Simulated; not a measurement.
**TaAl2N3: a trial structure relaxed**

Aim: relax a trial structure of TaAl2N3 and see where it ends.

Computed with an electronic-structure code (DFT PBE, scalar-relativistic, plane waves, PAW, unless a step's input says otherwise).

### Step 1. The system as given

The structure is tetragonal, space group I4/mmm (No. 139). The conventional cell has a = 3.337 Å, b = 3.337 Å, c = 14.159 Å, α = 90.00°, β = 90.00°, γ = 90.00°. Ta (site symmetry 4/mmm) is surrounded by 6 N at 2.36 Å. Al (site symmetry 4mm) is surrounded by 6 N at 2.36 Å. N (site symmetry 4mm) has 5 Al at 2.36 Å and 1 Ta at 2.36 Å as nearest neighbours. Around N (site symmetry 4/mmm) lie 4 Ta at 2.36 Å and 2 Al at 2.36 Å.

Structure file:

```
Ta Al N
1.0
    -1.66868    1.66868    7.07960
     1.66868   -1.66868    7.07960
     1.66868    1.66868   -7.07960
Ta Al N
1 2 3
Direct
  0.50000 0.50000 0.00000
  0.83333 0.83333 0.00000
  0.16667 0.16667 0.00000
  0.66667 0.66667 0.00000
  0.33333 0.33333 0.00000
  0.00000 0.00000 0.00000
```

The start is an ordering of an alloy on its end members' structure types: elements ordered on the sites of the TaN type, Ta/Al on Ta (I4/mmm, No. 139).

### Step 2. A first look at the guess

input.yaml reads:

```yaml
crystal:
  lattice:
    - [-1.66867709, 1.66867709, 7.07959732]
    - [1.66867709, -1.66867709, 7.07959732]
    - [1.66867709, 1.66867709, -7.07959732]
  atoms:
    - { symbol: Ta, position: [0.5, 0.5, 0.0] }
    - { symbol: Al, position: [0.83333333, 0.83333333, 0.0] }
    - { symbol: Al, position: [0.16666667, 0.16666667, 0.0] }
    - { symbol: "N", position: [0.66666667, 0.66666667, 0.0] }
    - { symbol: "N", position: [0.33333333, 0.33333333, 0.0] }
    - { symbol: "N", position: [0.0, 0.0, 0.0] }
basis:
  ecutwfc: 420
kpoints:
  mp_grid: { grid: [8, 8, 8] }
hamiltonian:
  xc: pbe
scf:
  occupations: { method: gaussian, width: 0.1 }
  lower_state_search: "off"
output:
  forces: true
  stress: true
  eigenvalues: true
```

Run with:

```console
> dft run input.yaml --threads 1 --pin off --max-ram 2560MiB --backend cpu --events-out ev --progress --plain --runs-dir out
```

The program printed (excerpt; [...] marks lines left out):

```text
[...]
SCF converged after 8 iterations
Free energy (F): -12160.666158 eV
[...]
E sigma→0 (E₀):  -12160.661384 eV
Entropy (-TS):   -0.009549 eV (-1.591 meV/atom)
Fermi energy:    10.877085 eV
[...]
--- Forces (eV/Å), atoms counted from 1 ---
  atom   1  Ta    -0.00000000     0.00000000    -0.00000000
  atom   2  Al     0.00000000     0.00000000    -0.47714977
  atom   3  Al    -0.00000000     0.00000000     0.47714977
  atom   4  N      0.00000000     0.00000000    -0.11026267
  atom   5  N      0.00000000     0.00000000     0.11026267
  atom   6  N      0.00000000    -0.00000000     0.00000000
[...]
--- Stress (GPa, compression-positive) ---
      -42.571168      -0.000000       0.000000
       -0.000000     -42.571168       0.000000
        0.000000       0.000000     -34.885584
  P = ⅓ Tr σ = -40.0093 GPa (-400.093 kbar)
--- Band table (eV; the first three rows and the last of 59) ---
  k-point 0: bands = ["-58.8916", "-25.3124", "-25.2182", "-25.2182", "-5.6519", "-4.5527", "-3.9137", "4.2407", "4.5755", "7.0054", "7.0054", "7.3423", "7.3423", "8.0209", "8.4450", "8.4450", "8.5213", "9.3175", "11.4425", "11.6780", "11.6780", "11.7761", "12.3548"]
[...]
```

Run time: 5.8 s. Hardware: 1 thread of Arm Neoverse V2, shared host; peak memory 0.37 GiB.

The probe gives pressure -40.0 GPa, largest force 0.48 eV/Å, gap on this mesh none (metal). A guess like this is first relaxed loosely on the coarse mesh.

### Step 3. Spin check on a coarse mesh

Changes to input.yaml since step 2:

```diff
@@ -6,3 +6,3 @@
   atoms:
-    - { symbol: Ta, position: [0.5, 0.5, 0.0] }
+    - { symbol: Ta, position: [0.5, 0.5, 0.0], spin: 1.0 }
     - { symbol: Al, position: [0.83333333, 0.83333333, 0.0] }
@@ -25 +25,4 @@
   eigenvalues: true
+  populations: true
+magnetization:
+  spin_polarized: true
```

Run with:

```console
> dft run input.yaml --threads 1 --pin off --max-ram 2560MiB --backend cpu --events-out ev --progress --plain --runs-dir out
```

The program printed (excerpt; [...] marks lines left out):

```text
[...]
SCF converged after 16 iterations
Magnetization: 0.0000 μB (17.0000 up, 17.0000 down)
Absolute magnetization: 0.0000 μB (∫|ρ↑−ρ↓|, with the PAW one-centre terms)
Spin contamination: 0.0000 ħ² per cell (⟨S²⟩ above its minimum at these occupations)
[...]
        0.000000       0.000000     -34.885691
  P = ⅓ Tr σ = -40.0093 GPa (-400.093 kbar)
--- Band table (eV; the first three rows and the last of 118) ---
[... band rows left out ...]
[...]
--- Löwdin populations: 6 sites ---
  site symbol       q [e]    m [muB]
     0     Ta     11.9463     0.0000
     1     Al      2.1799     0.0000
     2     Al      2.1799     0.0000
     3      N      5.8315     0.0000
     4      N      5.8315     0.0000
     5      N      5.7964    -0.0000
  spilling = 0.006897 (of n_electrons = 34.000000)
```

Wall time 22 s (1 thread of Arm Neoverse V2, shared host); peak memory 0.44 GiB.

By site:

```csv
atom,Löwdin electrons
Ta1,11.95
Al2,2.18
Al3,2.18
N4,5.83
N5,5.83
N6,5.80
```

The Löwdin counts miss 0.23 of the 34 electrons, which the atomic orbitals do not span, so they are no charges.

The same cell is solved with trial moments on Ta. The largest site moment that stays is 0.00 μB and the cell's total 0.00 μB. The workflow keeps spin only above 0.25 μB on a site, so the next run goes without spin.

(Continued in part 2 of 3.)
